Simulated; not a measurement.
# Si2IrPd2: what a guessed cell relaxes into, part 3 of 3

Aim: relax a trial structure of Si2IrPd2 and see where it ends.

DFT PBE, scalar-relativistic, plane waves, PAW. The steps go on from the part before.

**5. Relaxation on the finer mesh**

The end of the coarse run is made exact in the group found at a tolerance of 0.06 Å and reduced to its primitive cell.

input.yaml reads:

```yaml
crystal:
  lattice:
    - [4.0238584798, 0.0, 0.0]
    - [-2.0119292399, 3.4847636648, 0.0]
    - [0.0, 0.0, 5.344222757]
  atoms:
    - { symbol: Si, position: [0.3333333333, 0.6666666667, 0.1890161013] }
    - { symbol: Si, position: [0.6666666667, 0.3333333333, 0.8109838987] }
    - { symbol: Pd, position: [0.3333333333, 0.6666666667, 0.661513933] }
    - { symbol: Pd, position: [0.6666666667, 0.3333333333, 0.338486067] }
    - { symbol: Ir, position: [0.0, 0.0, 0.0] }
basis:
  ecutwfc: 420
kpoints:
  mp_grid: { grid: [12, 12, 8] }
hamiltonian:
  xc: pbe
scf:
  occupations: { method: gaussian, width: 0.1 }
output:
  forces: true
  stress: true
  eigenvalues: true
relax:
  adjacent_minimum: "off"
  f_tol: 0.01
  max_steps: 80
  cell: { stress_tol: 0.05 }
```

Started as:

```
$ dft run input.yaml --threads 1 --pin off --max-ram 2560MiB --backend cpu --events-out ev --progress --plain --runs-dir out
```

The program printed:

```text
Warning: RAYON_NUM_THREADS=1 ignored (pool sized by the plan → 1); use --threads N
[... 10 set-up lines as earlier in the session ...]
Crystal: 5 atoms, lattice volume = 74.938 Å³
Basis set: ecut = 420 eV, 1457 PW (Γ), exchange–correlation on 54×54×72 points (8 copies of the dense FFT grid, shifted against one another)
Bands: 37, of which v1, the nominal top of the filled ones, is band 31 counted from 1 (30 counted from 0)
[... 1 set-up line as earlier in the session ...]
Space group: P-3m1 (ITA 164), of the structure as read, at distance tolerance 4.2e-5 Å
k-points: 131 of 1152
[... 10 set-up lines as earlier in the session ...]
SCF iter   1: F=—  HF=-27155.032272 eV  |F-HF|=—  |Δ(HF+E_count)|=         —  Δρ=5.40e-3  dr2=4.86e-2  ethr=1.77e-3  ⟨swp⟩=6.1  Hψ=19893  notcnv=0
preconditioner: auto → Kerker (q_TF=auto, 2.636 Å⁻¹)  [metal: Δε(μ)=0.009 eV  Ē_g=7.708 eV  σ=0.100 eV  W_gap=0.05  n_scr=22 (ndim 8)  ℏωp=26.1 eV  f_vac=0.010  D(μ)=3.28/eV (n_scr^D=22)]
SCF iter   2: F=—  HF=-27155.029675 eV  |F-HF|=—  |Δ(HF+E_count)|=   2.60e-3  Δρ=3.06e-3  dr2=1.94e-2  ethr=7.97e-5  ⟨swp⟩=1.0  Hψ=5896  notcnv=0
SCF iter   3: F=—  HF=-27155.027233 eV  |F-HF|=—  |Δ(HF+E_count)|=   2.44e-3  Δρ=6.81e-4  dr2=7.36e-4  ethr=3.19e-5  ⟨swp⟩=2.2  Hψ=5829  notcnv=0
SCF iter   4: F=—  HF=-27155.027115 eV  |F-HF|=—  |Δ(HF+E_count)|=   1.18e-4  Δρ=2.72e-4  dr2=9.43e-5  ethr=1.21e-6  ⟨swp⟩=2.1  Hψ=6765  notcnv=0
SCF iter   5: F=—  HF=-27155.027127 eV  |F-HF|=—  |Δ(HF+E_count)|=   1.22e-5  Δρ=1.08e-4  dr2=1.53e-5  ethr=1.55e-7  ⟨swp⟩=2.6  Hψ=7411  notcnv=0
SCF iter   6: F=—  HF=-27155.027130 eV  |F-HF|=—  |Δ(HF+E_count)|=   3.26e-6  Δρ=4.14e-5  dr2=2.29e-6  ethr=2.51e-8  ⟨swp⟩=2.0  Hψ=6650  notcnv=0
SCF iter   7: F=—  HF=-27155.027132 eV  |F-HF|=—  |Δ(HF+E_count)|=   1.17e-6  Δρ=1.55e-5  dr2=2.71e-7  ethr=3.76e-9  ⟨swp⟩=2.0  Hψ=6865  notcnv=0
SCF iter   8: F=-27155.027132 eV  HF=-27155.027132 eV  |F-HF|=9.79e-10  |Δ(HF+E_count)|=   1.34e-7  Δρ=4.84e-6  dr2=1.29e-8  ethr=1.64e-10  ⟨swp⟩=9.0  Hψ=19097  notcnv=0
SCF 1 converged in 8 iterations: F = -27155.027132 eV  dr2 = 1.29e-8
relax step   1: F+E_penalty+E_count = -27155.02713179 eV  Δ(F+E_penalty+E_count) = +0.000e0 eV  max|allowed force component| = 2.461e-2 eV/Å  Δτ_max = 0.0000 Å  P = +0.025 GPa  Ω = 74.938 Å³  (8 SCF iters, dr2 threshold 1.00e-7 eV, accepted)
Crystal: 5 atoms, lattice volume = 74.928 Å³
[... 2 set-up lines as earlier in the session ...]
iter 1 solved again at ethr=4.15e-8 eV; its pass at ethr=3.10e-3 eV (dr2=2.53e-5 eV) is discarded
SCF iter   1: F=—  HF=-27155.027227 eV  |F-HF|=—  |Δ(HF+E_count)|=         —  Δρ=1.31e-4  dr2=2.36e-5  ethr=4.15e-8  ⟨swp⟩=2.8  Hψ=21322  notcnv=0
preconditioner: auto → Kerker (q_TF=auto, 2.636 Å⁻¹)  [metal: Δε(μ)=0.007 eV  Ē_g=7.715 eV  σ=0.100 eV  W_gap=0.04  n_scr=22 (ndim 8)  ℏωp=26.1 eV  f_vac=0.009  D(μ)=3.25/eV (n_scr^D=22)]
SCF iter   2: F=—  HF=-27155.027242 eV  |F-HF|=—  |Δ(HF+E_count)|=   1.55e-5  Δρ=7.67e-5  dr2=1.07e-5  ethr=3.86e-8  ⟨swp⟩=1.0  Hψ=4847  notcnv=0
SCF iter   3: F=—  HF=-27155.027240 eV  |F-HF|=—  |Δ(HF+E_count)|=   1.78e-6  Δρ=1.33e-5  dr2=2.93e-7  ethr=1.75e-8  ⟨swp⟩=2.3  Hψ=6823  notcnv=0
iter 4 did not close the SCF: its close was put off for the readings that it lacked (scf_convergence_deferred on its scf_iter line)
SCF iter   4: F=-27155.027240 eV  HF=-27155.027240 eV  |F-HF|=1.51e-8  |Δ(HF+E_count)|=   7.03e-8  Δρ=4.26e-6  dr2=2.81e-8  ethr=4.81e-10  ⟨swp⟩=2.2  Hψ=7212  notcnv=0
iter 5 did not close the SCF: its close was put off for the readings that it lacked (scf_convergence_deferred on its scf_iter line)
SCF iter   5: F=-27155.027240 eV  HF=-27155.027240 eV  |F-HF|=1.27e-9  |Δ(HF+E_count)|=   2.28e-9  Δρ=2.00e-6  dr2=4.71e-9  ethr=4.61e-11  ⟨swp⟩=2.4  Hψ=6836  notcnv=0
SCF iter   6: F=-27155.027240 eV  HF=-27155.027240 eV  |F-HF|=1.49e-10  |Δ(HF+E_count)|=  3.27e-11  Δρ=7.71e-7  dr2=6.59e-10  ethr=7.73e-12  ⟨swp⟩=2.0  Hψ=15595  notcnv=0
SCF 2 converged in 6 iterations: F = -27155.027240 eV  dr2 = 6.59e-10
relax step   2: F+E_penalty+E_count = -27155.02724035 eV  Δ(F+E_penalty+E_count) = -1.086e-4 eV  max|allowed force component| = 1.587e-2 eV/Å  Δτ_max = 0.0019 Å  P = +0.029 GPa  Ω = 74.928 Å³  energy of the carried Pulay correction = +3.302e-6 eV  (6 SCF iters, dr2 threshold 3.79e-8 eV, accepted)
Crystal: 5 atoms, lattice volume = 74.921 Å³
Basis set: ecut = 420 eV, 1433 PW (Γ), exchange–correlation on 54×54×72 points (8 copies of the dense FFT grid, shifted against one another)
iter 1 solved again at ethr=2.94e-7 eV; its pass at ethr=3.10e-3 eV (dr2=1.79e-4 eV) is discarded
SCF iter   1: F=—  HF=-27155.027352 eV  |F-HF|=—  |Δ(HF+E_count)|=         —  Δρ=3.51e-4  dr2=1.43e-4  ethr=2.94e-7  ⟨swp⟩=3.0  Hψ=21978  notcnv=0
preconditioner: auto → Kerker (q_TF=auto, 2.636 Å⁻¹)  [metal: Δε(μ)=0.005 eV  Ē_g=7.716 eV  σ=0.100 eV  W_gap=0.03  n_scr=22 (ndim 8)  ℏωp=26.1 eV  f_vac=0.010  D(μ)=3.21/eV (n_scr^D=22)]
SCF iter   2: F=—  HF=-27155.027336 eV  |F-HF|=—  |Δ(HF+E_count)|=   1.64e-5  Δρ=2.04e-4  dr2=6.42e-5  ethr=2.34e-7  ⟨swp⟩=1.0  Hψ=4847  notcnv=0
SCF iter   3: F=—  HF=-27155.027340 eV  |F-HF|=—  |Δ(HF+E_count)|=   4.42e-6  Δρ=3.66e-5  dr2=1.98e-6  ethr=1.05e-7  ⟨swp⟩=2.1  Hψ=6780  notcnv=0
SCF iter   4: F=—  HF=-27155.027348 eV  |F-HF|=—  |Δ(HF+E_count)|=   7.21e-6  Δρ=1.28e-5  dr2=2.37e-7  ethr=3.25e-9  ⟨swp⟩=2.1  Hψ=7153  notcnv=0
SCF iter   5: F=—  HF=-27155.027348 eV  |F-HF|=—  |Δ(HF+E_count)|=   2.15e-8  Δρ=5.46e-6  dr2=3.60e-8  ethr=3.89e-10  ⟨swp⟩=2.5  Hψ=7084  notcnv=0
SCF iter   6: F=-27155.027348 eV  HF=-27155.027348 eV  |F-HF|=1.09e-9  |Δ(HF+E_count)|=  4.07e-10  Δρ=2.02e-6  dr2=4.75e-9  ethr=2.58e-11  ⟨swp⟩=4.4  Hψ=16263  notcnv=0
SCF 3 converged in 6 iterations: F = -27155.027348 eV  dr2 = 4.75e-9
relax step   3: F+E_penalty+E_count = -27155.02734754 eV  Δ(F+E_penalty+E_count) = -1.072e-4 eV  max|allowed force component| = 7.895e-3 eV/Å  Δτ_max = 0.0047 Å  P = -0.038 GPa  Ω = 74.921 Å³  energy of the carried Pulay correction = +5.783e-6 eV  (6 SCF iters, dr2 threshold 1.57e-8 eV, accepted)
Crystal: 5 atoms, lattice volume = 74.896 Å³
iter 1 solved again at ethr=3.01e-8 eV; its pass at ethr=3.10e-3 eV (dr2=1.84e-5 eV) is discarded
SCF iter   1: F=—  HF=-27155.027350 eV  |F-HF|=—  |Δ(HF+E_count)|=         —  Δρ=1.67e-4  dr2=1.77e-5  ethr=3.01e-8  ⟨swp⟩=2.1  Hψ=20869  notcnv=0
preconditioner: auto → LDOS  [metal: Δε(μ)=0.006 eV  Ē_g=7.719 eV  σ=0.100 eV  W_gap=0.03  n_scr=22 (ndim 8)  ℏωp=26.1 eV  f_vac=0.010  D(μ)=3.21/eV (n_scr^D=22)  β→1.0]
SCF iter   2: F=—  HF=-27155.027369 eV  |F-HF|=—  |Δ(HF+E_count)|=   1.88e-5  Δρ=7.99e-5  dr2=7.80e-6  ethr=2.91e-8  ⟨swp⟩=2.0  Hψ=7417  notcnv=0
SCF iter   3: F=—  HF=-27155.027363 eV  |F-HF|=—  |Δ(HF+E_count)|=   6.07e-6  Δρ=4.21e-5  dr2=1.72e-6  ethr=1.28e-8  ⟨swp⟩=2.0  Hψ=8034  notcnv=0
SCF iter   4: F=—  HF=-27155.027362 eV  |F-HF|=—  |Δ(HF+E_count)|=   4.10e-7  Δρ=1.23e-5  dr2=1.48e-7  ethr=2.82e-9  ⟨swp⟩=2.0  Hψ=6695  notcnv=0
SCF iter   5: F=—  HF=-27155.027362 eV  |F-HF|=—  |Δ(HF+E_count)|=   2.59e-8  Δρ=3.54e-6  dr2=1.35e-8  ethr=2.42e-10  ⟨swp⟩=2.6  Hψ=7099  notcnv=0
SCF iter   6: F=-27155.027362 eV  HF=-27155.027362 eV  |F-HF|=1.31e-10  |Δ(HF+E_count)|=   1.97e-9  Δρ=5.35e-7  dr2=1.89e-10  ethr=1.43e-11  ⟨swp⟩=4.0  Hψ=15663  notcnv=0
SCF 4 converged in 6 iterations: F = -27155.027362 eV  dr2 = 1.89e-10
relax step   4: F+E_penalty+E_count = -27155.02736230 eV  Δ(F+E_penalty+E_count) = -1.477e-5 eV  max|allowed force component| = 3.910e-3 eV/Å  Δτ_max = 0.0011 Å  P = +0.043 GPa  Ω = 74.896 Å³  energy of the carried Pulay correction = +1.442e-5 eV  (6 SCF iters, dr2 threshold 8.75e-9 eV, accepted)
Crystal: 5 atoms, lattice volume = 74.915 Å³
iter 1 solved again at ethr=1.11e-8 eV; its pass at ethr=3.10e-3 eV (dr2=6.74e-6 eV) is discarded
SCF iter   1: F=—  HF=-27155.027344 eV  |F-HF|=—  |Δ(HF+E_count)|=         —  Δρ=7.12e-5  dr2=7.20e-6  ethr=1.11e-8  ⟨swp⟩=2.6  Hψ=20307  notcnv=0
preconditioner: auto → LDOS  [metal: Δε(μ)=0.006 eV  Ē_g=7.718 eV  σ=0.100 eV  W_gap=0.04  n_scr=22 (ndim 8)  ℏωp=26.1 eV  f_vac=0.010  D(μ)=3.21/eV (n_scr^D=22)  β→1.0]
SCF iter   2: F=—  HF=-27155.027360 eV  |F-HF|=—  |Δ(HF+E_count)|=   1.67e-5  Δρ=2.30e-5  dr2=4.70e-7  ethr=1.11e-8  ⟨swp⟩=2.4  Hψ=7197  notcnv=0
SCF iter   3: F=—  HF=-27155.027360 eV  |F-HF|=—  |Δ(HF+E_count)|=   3.92e-8  Δρ=1.36e-5  dr2=1.65e-7  ethr=7.71e-10  ⟨swp⟩=2.0  Hψ=7302  notcnv=0
SCF iter   4: F=-27155.027360 eV  HF=-27155.027360 eV  |F-HF|=4.92e-9  |Δ(HF+E_count)|=   3.39e-8  Δρ=2.63e-6  dr2=6.00e-9  ethr=1.12e-11  ⟨swp⟩=3.9  Hψ=20999  notcnv=0
SCF 5 converged in 4 iterations: F = -27155.027360 eV  dr2 = 6.00e-9
relax step   5: F+E_penalty+E_count = -27155.02736014 eV  Δ(F+E_penalty+E_count) = +2.159e-6 eV  max|allowed force component| = 4.361e-4 eV/Å  Δτ_max = 0.0003 Å  P = -0.005 GPa  Ω = 74.915 Å³  energy of the carried Pulay correction = +7.941e-6 eV  (4 SCF iters, dr2 threshold 6.84e-9 eV, accepted)
Initial wavefunctions: pseudopotential atomic-orbital guess (no wavefunctions were taken with the density)
iter 1 solved again at ethr=1.51e-7 eV; its pass at ethr=3.10e-3 eV (dr2=9.21e-5 eV) is discarded
SCF iter   1: F=—  HF=-27155.027338 eV  |F-HF|=—  |Δ(HF+E_count)|=         —  Δρ=1.73e-5  dr2=1.79e-8  ethr=1.51e-7  ⟨swp⟩=3.2  Hψ=32307  notcnv=0
eigensolver tolerance schedule: the retry pair's looser diagonalisation over-reported the residual by 5134.75 of it (diagonalisation noise at 0.33 of the residual, at the tolerance the schedule requests for it); recorded, not acted on — ethr = c·dr2/N_el stays at c = 1.0e-1
preconditioner: auto → Kerker (q_TF=auto, 2.636 Å⁻¹)  [metal: Δε(μ)=0.006 eV  Ē_g=7.718 eV  σ=0.100 eV  W_gap=0.04  n_scr=22 (ndim 8)  ℏωp=26.1 eV  f_vac=0.010  D(μ)=3.21/eV (n_scr^D=22)]
SCF iter   2: F=—  HF=-27155.027357 eV  |F-HF|=—  |Δ(HF+E_count)|=   1.93e-5  Δρ=8.78e-6  dr2=3.34e-9  ethr=2.94e-11  ⟨swp⟩=3.0  Hψ=11152  notcnv=0
SCF iter   3: F=—  HF=-27155.027357 eV  |F-HF|=—  |Δ(HF+E_count)|=   2.55e-7  Δρ=1.93e-6  dr2=3.00e-10  ethr=5.47e-12  ⟨swp⟩=2.6  Hψ=8417  notcnv=0
iter 4 did not close the SCF: its close was put off for the readings that it lacked (scf_convergence_deferred on its scf_iter line)
SCF iter   4: F=-27155.027357 eV  HF=-27155.027357 eV  |F-HF|=2.55e-11  |Δ(HF+E_count)|=   1.29e-8  Δρ=1.88e-7  dr2=2.10e-11  ethr=1.00e-12  ⟨swp⟩=1.0  Hψ=4847  notcnv=0
iter 5 did not close the SCF: its close was put off for the readings that it lacked (scf_convergence_deferred on its scf_iter line)
SCF iter   5: F=-27155.027357 eV  HF=-27155.027357 eV  |F-HF|=0.00e0  |Δ(HF+E_count)|=  2.18e-11  Δρ=5.75e-8  dr2=3.98e-12  ethr=1.00e-12  ⟨swp⟩=1.0  Hψ=4847  notcnv=0
iter 6 did not close the SCF: its close was put off for the readings that it lacked (scf_convergence_deferred on its scf_iter line)
SCF iter   6: F=-27155.027357 eV  HF=-27155.027357 eV  |F-HF|=3.64e-12  |Δ(HF+E_count)|=  7.28e-12  Δρ=1.73e-8  dr2=3.01e-13  ethr=1.00e-12  ⟨swp⟩=1.0  Hψ=4847  notcnv=0
iter 7 did not close the SCF: its close was put off for the readings that it lacked (scf_convergence_deferred on its scf_iter line)
SCF iter   7: F=-27155.027357 eV  HF=-27155.027357 eV  |F-HF|=7.28e-12  |Δ(HF+E_count)|=  7.28e-12  Δρ=6.47e-9  dr2=6.37e-14  ethr=1.00e-12  ⟨swp⟩=1.0  Hψ=4847  notcnv=0
SCF iter   8: F=-27155.027357 eV  HF=-27155.027357 eV  |F-HF|=7.28e-12  |Δ(HF+E_count)|=    0.00e0  Δρ=2.32e-9  dr2=7.30e-15  ethr=1.00e-12  ⟨swp⟩=1.8  Hψ=10592  notcnv=0
SCF 6 converged in 8 iterations: F = -27155.027357 eV  dr2 = 7.30e-15
relax step   6: F+E_penalty+E_count = -27155.02735724 eV  Δ(F+E_penalty+E_count) = +2.906e-6 eV  max|allowed force component| = 3.968e-4 eV/Å  Δτ_max = 0.0000 Å  P = -0.005 GPa  Ω = 74.915 Å³  stress off target by 7.75e-3 GPa  SCF on the basis re-selected at this cell (its energy is not comparable with the rows above)  (8 SCF iters)
basis re-selected at this cell: Δ(F+E_penalty+E_count) = +2.906e-6 eV, ΔP = -0.000 GPa vs the last step (what re-selecting the basis moved, of the pressure what is left beyond the Pulay correction that the steps carried, after the strain that the cell walked since its last selection, with what the two solves' SCF thresholds leave and, on support functions, any second-order correction that the steps lacked; it is no measure of the basis error at this ecutwfc). This SCF's stress stands 7.75e-3 GPa from its target on what of the cell is left free (relax.cell.stress_tol is 5.00e-2 GPa) and its largest allowed force component is 3.97e-4 eV/Å (relax.f_tol is 1.00e-2 eV/Å): within both
SCF converged after 8 iterations
Free energy (F): -27155.027357 eV
Harris-Foulkes:  -27155.027357 eV  (|F-HF|=7.28e-12)
Internal energy: -27155.011305 eV  (E = F + TS)
E sigma→0 (E₀):  -27155.019331 eV
Entropy (-TS):   -0.016053 eV (-3.211 meV/atom)
Fermi energy:    17.017642 eV
--- Per-component energies (eV) ---
  E_band       = -560.344510
  E_kinetic    = 1738.521841
  E_local      = -6223.872944  (includes V_loc(G=0)·N_el)
  E_nonlocal   = 555.350169
  E_hartree    = 2543.741193
  E_xc         = -719.177765
  E_vxc        = -821.677922  (∫ρ·V_xc dr)
  E_paw        = -17749.471604  (= ΣΔE_a)
  E_vpaw       = -896.148471  (= ΣTr[D̂ρ^β])
  E_aug_tail   = 0.000429  (compensation charges beyond the density's cutoff)
  E_ewald      = -7300.102624
  E_smearing   = -0.016053  (= −TS)
  E_closure    = 0.000000  (closes the sum)
  Σ components = -27155.027357   (vs F -27155.027357, Δ=0.00e0)
--- Forces (eV/Å), atoms counted from 1 ---
  atom   1  Si     0.00000000    -0.00000000     0.00004983
  atom   2  Si    -0.00000000     0.00000000    -0.00004983
  atom   3  Pd     0.00000000     0.00000000    -0.00039682
  atom   4  Pd     0.00000000    -0.00000000     0.00039682
  atom   5  Ir     0.00000000     0.00000000     0.00000000
  max |Σ_I F_I| component: 1.85e-17 eV/Å
--- Stress (GPa, compression-positive) ---
       -0.004279      -0.000000       0.000000
       -0.000000      -0.004279      -0.000000
        0.000000      -0.000000      -0.007750
  P = ⅓ Tr σ = -0.0054 GPa (-0.054 kbar)
--- Band table (eV; the first three rows and the last of 131) ---
  k-point 0: bands = ["-75.1919", "-68.3288", "-68.3152", "-34.0973", "-34.0913", "-34.0913", "-34.0429", "-34.0421", "-34.0421", "-32.2080", "-32.2080", "-31.9551", "4.7022", "8.6433", "10.7249", "10.8498", "10.8498", "11.6173", "11.6173", "11.9064", "11.9064", "14.0239", "14.0239", "14.1296", "14.2216", "14.6654", "14.6654", "14.9783", "14.9783", "16.0162", "17.9522", "19.7438", "19.7438", "21.2092", "21.2092", "22.2745", "22.3470"]
  k-point 1: bands = ["-75.1919", "-68.3288", "-68.3152", "-34.0973", "-34.0914", "-34.0914", "-34.0430", "-34.0420", "-34.0420", "-32.2080", "-32.2080", "-31.9552", "4.7622", "8.5412", "10.6231", "10.7618", "10.7618", "11.6506", "11.6506", "12.0483", "12.0483", "13.8031", "13.8031", "13.8071", "14.6075", "14.6075", "14.6927", "15.2263", "15.2263", "16.1492", "17.9102", "19.7259", "19.7259", "21.1975", "21.1975", "21.9616", "22.7890"]
  k-point 2: bands = ["-75.1919", "-68.3288", "-68.3152", "-34.0973", "-34.0916", "-34.0916", "-34.0430", "-34.0418", "-34.0418", "-32.2080", "-32.2080", "-31.9552", "4.9233", "8.2503", "10.4661", "10.6006", "10.6006", "11.7547", "11.7547", "12.3252", "12.3252", "13.4655", "13.4655", "13.6352", "14.4413", "14.4413", "14.9744", "15.6535", "15.6535", "16.5821", "18.0182", "19.6822", "19.6822", "21.1565", "21.1565", "21.6131", "22.6081"]
  k-point 130: bands = ["-75.1918", "-68.3219", "-68.3219", "-34.1063", "-34.1063", "-34.1026", "-34.0354", "-34.0333", "-34.0333", "-32.2118", "-32.2118", "-31.9541", "7.8260", "7.8260", "10.0204", "10.6304", "10.6304", "12.3604", "12.3604", "12.5643", "12.6582", "12.7455", "12.7455", "13.2576", "14.2647", "14.2647", "14.5056", "14.6638", "14.9416", "14.9416", "16.2417", "17.3757", "17.3757", "22.0725", "22.0725", "23.9253", "24.0710"]
--- Relaxed structure (5 steps of the walk, 5 accepted, 1 SCFs on fresh bases) ---
  F+E_penalty+E_count = -27155.02735724 eV   max|allowed force component| = 3.968e-4 eV/Å   (the final SCF, on the basis selected at the relaxed cell)
  cell:  # Å, volume = 74.9148 Å³
    - [4.028362107852683, -4.901756378958173e-34, -1.3724917861082883e-32]
    - [-2.0141810539263414, 3.488663921043052, -1.831889876798694e-19]
    - [-2.614247648235088e-33, -2.809380638027317e-19, 5.33064994071]
  atoms:
    - { symbol: Si, position: [0.3333333333333334, 0.6666666666666669, 0.18782877977814452] }
    - { symbol: Si, position: [0.6666666666666667, 0.3333333333333334, 0.8121712202218556] }
    - { symbol: Pd, position: [0.3333333333333334, 0.6666666666666669, 0.6618155800810404] }
    - { symbol: Pd, position: [0.6666666666666667, 0.3333333333333334, 0.33818441991895976] }
    - { symbol: Ir, position: [3.7996864662955803e-35, 5.2964362606003556e-36, 4.057473731106694e-21] }
```

Run time: 2.3 min. Hardware: 1 thread of Intel Xeon at 2.70GHz, shared host; peak memory 0.58 GiB.

The steps of the relaxation:

| step | energy from step 1 (eV/cell) | largest force component (eV/Å) | pressure (GPa) | volume (Å³) |
| --- | --- | --- | --- | --- |
| 1 | 0.0000 | 0.0246 | 0.03 | 74.94 |
| 2 | -0.0001 | 0.0159 | 0.03 | 74.93 |
| 3 | -0.0002 | 0.0079 | -0.04 | 74.92 |
| 4 | -0.0002 | 0.0039 | 0.04 | 74.90 |
| 5 | -0.0002 | 0.0004 | -0.01 | 74.91 |
| 6 | -0.0002 | 0.0004 | -0.01 | 74.91 |

Step 1 is the start. Step 6 repeats the geometry before it on a plane-wave basis chosen anew for that cell, so its energy need not be comparable with the rows above.

|  | before | after | change |
| --- | --- | --- | --- |
| a (Å) | 4.024 | 4.028 | +0.1 % |
| b (Å) | 4.024 | 4.028 | +0.1 % |
| c (Å) | 5.344 | 5.331 | -0.3 % |
| volume (Å³/atom) | 14.99 | 14.98 | 0.0 % |
| shortest distance (Å) | 2.457 | 2.460 | +0.1 % |
| space group (0.01 Å) | P-3m1 | P-3m1 | same |

The run keeps the 12 symmetry operations of the start, so it could not have lowered the symmetry.

**6. Changed: chi_scale 0.1**

input.yaml reads:

```yaml
crystal:
  lattice:
    - [4.0283621079, 0.0, 0.0]
    - [-2.0141810539, 3.488663921, 0.0]
    - [0.0, 0.0, 5.3306499407]
  atoms:
    - { symbol: Si, position: [0.3333333333, 0.6666666667, 0.1878287798] }
    - { symbol: Si, position: [0.6666666667, 0.3333333333, 0.8121712202] }
    - { symbol: Pd, position: [0.3333333333, 0.6666666667, 0.6618155801] }
    - { symbol: Pd, position: [0.6666666667, 0.3333333333, 0.3381844199] }
    - { symbol: Ir, position: [0.0, 0.0, 0.0] }
basis:
  ecutwfc: 420
kpoints:
  mp_grid: { grid: [12, 12, 8] }
hamiltonian:
  xc: pbe
scf:
  occupations: { method: gaussian, width: 0.1 }
  initial_density: { chi_scale: 0.1 }
output:
  forces: true
  eigenvalues: true
  stress: true
```

Started as:

```
$ dft run input.yaml --threads 1 --pin off --max-ram 2560MiB --backend cpu --events-out ev --progress --plain --runs-dir out
```

The program printed (excerpt; [...] marks lines left out):

```text
Warning: RAYON_NUM_THREADS=1 ignored (pool sized by the plan → 1); use --threads N
[...]
[... 5 set-up lines as earlier in the session ...]
[...]
Crystal: 5 atoms, lattice volume = 74.915 Å³
[...]
  atom   2  Si    -0.00000000    -0.00000000     0.00002825
  atom   3  Pd    -0.00000000    -0.00000000    -0.00047020
  atom   4  Pd     0.00000000     0.00000000     0.00047020
  atom   5  Ir    -0.00000000     0.00000000     0.00000000
[...]
--- Stress (GPa, compression-positive) ---
       -0.004454       0.000000      -0.000000
        0.000000      -0.004454      -0.000000
       -0.000000      -0.000000      -0.007683
  P = ⅓ Tr σ = -0.0055 GPa (-0.055 kbar)
--- Band table (eV; the first three rows and the last of 131) ---
[...]
```

Wall time 21 s (1 thread of Intel Xeon at 2.70GHz, shared host); peak memory 0.54 GiB.

```csv
run,ending,energy change,pressure (GPa),gap (eV),force (eV/Å),cycles,time
step 5,converged,0,0.0,0.00,0.00,-,2.3 min
variant,converged,0.0 meV/atom,0.0,0.00,0.00,8,21 s
```

The changed start doesn't alter the result here (within 0.5 meV/atom).

**7. Summary of results**

The summary covers parts 1 to 3. Changes of volume or cell count from the first structure of part 1.

```
                              quantity                                                                       value
symmetry at the end (tolerance 0.05 Å)                                                 space group P-3m1 (No. 164)
                     conventional cell  a = 4.028 Å, b = 4.028 Å, c = 5.331 Å, α = 90.00°, β = 90.00°, γ = 120.00°
                                volume                                                               14.98 Å³/atom
              energy over the elements                                                               -0.48 eV/atom
                       gap on the mesh                                                                none (metal)
```

In words: The space group P-3m1 (No. 164) is kept, and the volume per atom grows by 13.8 % from the first guess. It lies below the elements, which doesn't yet make it stable: competing phases were not computed in this session. No finished test with a distortion of lower symmetry is shown, so the end may be a saddle point. Spin-orbit coupling is left out for Ir. Other magnetic orders were not searched.
